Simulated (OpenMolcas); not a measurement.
# GeSiH4F (SMILES F[SiH][GeH3]), step by step

Aim: the energy (ROHF/ANO-R0), then the energy (CASSCF(3,3)/ANO-R1), then an energy scan (CASPT2(3,3)/ANO-R1), then the energy along one coordinate (SC-NEVPT2(3,3)/ANO-R1), then an energy scan (MC-PDFT[tPBE](3,3)/ANO-R1) of GeSiH4F. 

Program for the calculation: OpenMolcas 26.06.

### 1 The system as given

GeSiH4F has 7 atoms, charge 0, and is taken as a doublet. SMILES: `F[SiH][GeH3]`. The coordinates come from a PBE0-D4/def2-TZVP relaxation.

Bond lengths: F1–Si2 1.610 Å, Si2–Ge3 2.386 Å, Si2–H4 1.494 Å, Ge3–H5 1.538 Å, Ge3–H6 1.535 Å, Ge3–H7 1.540 Å. Angles: F1–Si2–Ge3 110.1°, F1–Si2–H4 106.6°, Ge3–Si2–H4 113.1°, Si2–Ge3–H5 107.6°, Si2–Ge3–H6 109.9°, Si2–Ge3–H7 112.2°, H5–Ge3–H6 109.0°, H5–Ge3–H7 109.1°, H6–Ge3–H7 109.0°.

### 2 A single-point energy at ROHF/ANO-R0 (sfX2C) (run 1)

Input file coord.xyz:

```xyz
7

F     -0.828200    -1.797600     1.409500
Si    -0.880400    -1.140500    -0.059400
Ge     0.333800     0.913400    -0.081600
H     -0.325400    -2.158700    -1.001700
H      0.289700     1.465200    -1.516000
H     -0.331000     1.924700     0.863100
H      1.802700     0.725500     0.340400
```

Input file step1.input:

```
&GATEWAY
  Coord
  coord.xyz
  Basis
  ANO-R0
  Group
  NoSym

&SEWARD

&SCF
  UHF
  Spin
  2
  PrOrbitals
  0

&RASSCF
  FileOrb
  $Project.UnaOrb
  Spin
  2
  Nactel
  1 0 0
  Inactive
  29
  Ras2
  1
  OutOrbitals
  Canonical
  OrbListing
  Nothing
```

Started as:

```
$ export MOLCAS_MEM=1860
$ pymolcas step1.input > step1.log
```

Standard output, cut to the lines that bear on the results:

```text
--- Start Module: gateway ---
[...]
--- Stop Module: gateway /rc=_RC_ALL_IS_WELL_ ---
[...]
      Basis functions           36
[...]
--- Start Module: scf ---
[...]
       Convergence after  13 Iterations
[...]
::    Total SCF energy                              -2487.9953433492
[...]
      Total spin, S                                     0.5021212904
[...]
--- Stop Module: scf /rc=_RC_ALL_IS_WELL_ ---
[...]
--- Start Module: rasscf ---
[...]
      Number of active orbitals                  1
[...]
      Spin quantum number                      0.5
[...]
      Active orbitals                            1
[...]
      Number of CSFs                             1
[...]
      Number of root(s) required                 1
[...]
      Convergence after  9 iterations
[...]
      printout of CI-coefficients larger than  0.05 for root  1
      energy=   -2487.994607
      conf/sym  1     Coeff  Weight
             1  u   1.00000 1.00000
      Natural orbitals and occupation numbers for root  1
      sym 1:   1.000000
      ************************************************************************************************************************
      *                                                    Final results                                                     *
[...]
::    RASSCF root number  1 Total energy:  -2487.99460657
[...]
      Total electronic charge=   59.000000
      Total            charge=   -0.000000
[...]
      Dipole Moment (debye):
      Origin of the operator (angstrom)=   -0.1140    0.0275    0.1422
                   X= -1.4874E+00               Y= -7.8712E-01               Z=  3.0772E-01           Total=  1.7107E+00
      Quadrupole Moment (debye*angstrom):
[...]
--- Stop Module: rasscf /rc=_RC_ALL_IS_WELL_ ---
[...]
```

Run time: 8.4 s. Hardware: 1 thread of Intel Xeon Platinum 8259CL at 2.50GHz (Skylake/Cascade Lake), shared host; peak memory 0.41 GiB.

### 3 The energy at CASSCF(3,3)/ANO-R1 (sfX2C, RICD fitting) (run 2)

coord.xyz is that of step 2.

Input file step2.inp:

```
&GATEWAY
 COORD
 coord.xyz
 BASIS
 ANO-R0
 GROUP
 NoSym

&SEWARD

&RASSCF
 FILEORB
 $CurrDir/step1.RasOrb
 ALTER
 2
 1 23 29
 1 31 36
 SPIN
 2
 NACTEL
 3 0 0
 INACTIVE
 28
 RAS2
 3
 ORBLISTING
 Nothing
>>> COPY $Project.RunFile RUNFIL1
>>> COPY $Project.RasOrb INPORB

&GATEWAY
 COORD
 coord.xyz
 BASIS
 ANO-R1
 GROUP
 NoSym
 RICD

&SEWARD
>>> COPY $Project.RunFile RUNFIL2

&EXPBAS

&RASSCF
 FILEORB
 $Project.ExpOrb
 SPIN
 2
 NACTEL
 3 0 0
 INACTIVE
 28
 RAS2
 3
 ORBLISTING
 Nothing
```

Started as:

```
$ export MOLCAS_MEM=1860
$ pymolcas step2.inp > step2.log
```

Standard output, cut to the lines that bear on the results:

```text
--- Start Module: gateway ---
[...]
      Basis functions           36
[...]
      Number of active orbitals                  3
[...]
      Spin quantum number                      0.5
[...]
      Active orbitals                            3
[...]
      Number of CSFs                             8
[...]
      Number of root(s) required                 1
[...]
      Convergence after 14 iterations
[...]
      printout of CI-coefficients larger than  0.05 for root  1
      energy=   -2488.012458
      conf/sym  111     Coeff  Weight
             1  2u0  -0.99258 0.98522
             8  0u2  -0.11276 0.01272
      Natural orbitals and occupation numbers for root  1
      sym 1:   1.971187   1.000634   0.028179
      ************************************************************************************************************************
      *                                                    Final results                                                     *
[...]
::    RASSCF root number  1 Total energy:  -2488.01245819
[...]
      Basis functions           91
[...]
      Convergence after 24 iterations
[...]
::    RASSCF root number  1 Total energy:  -2488.60803324
[...]
      Total electronic charge=   59.000000
      Total            charge=   -0.000000
[...]
```

It took 31 s on 1 thread of Intel Xeon Platinum 8259CL at 2.50GHz (Skylake/Cascade Lake), shared host; peak memory 0.41 GiB.

(Part 1 of 4 ends here.)
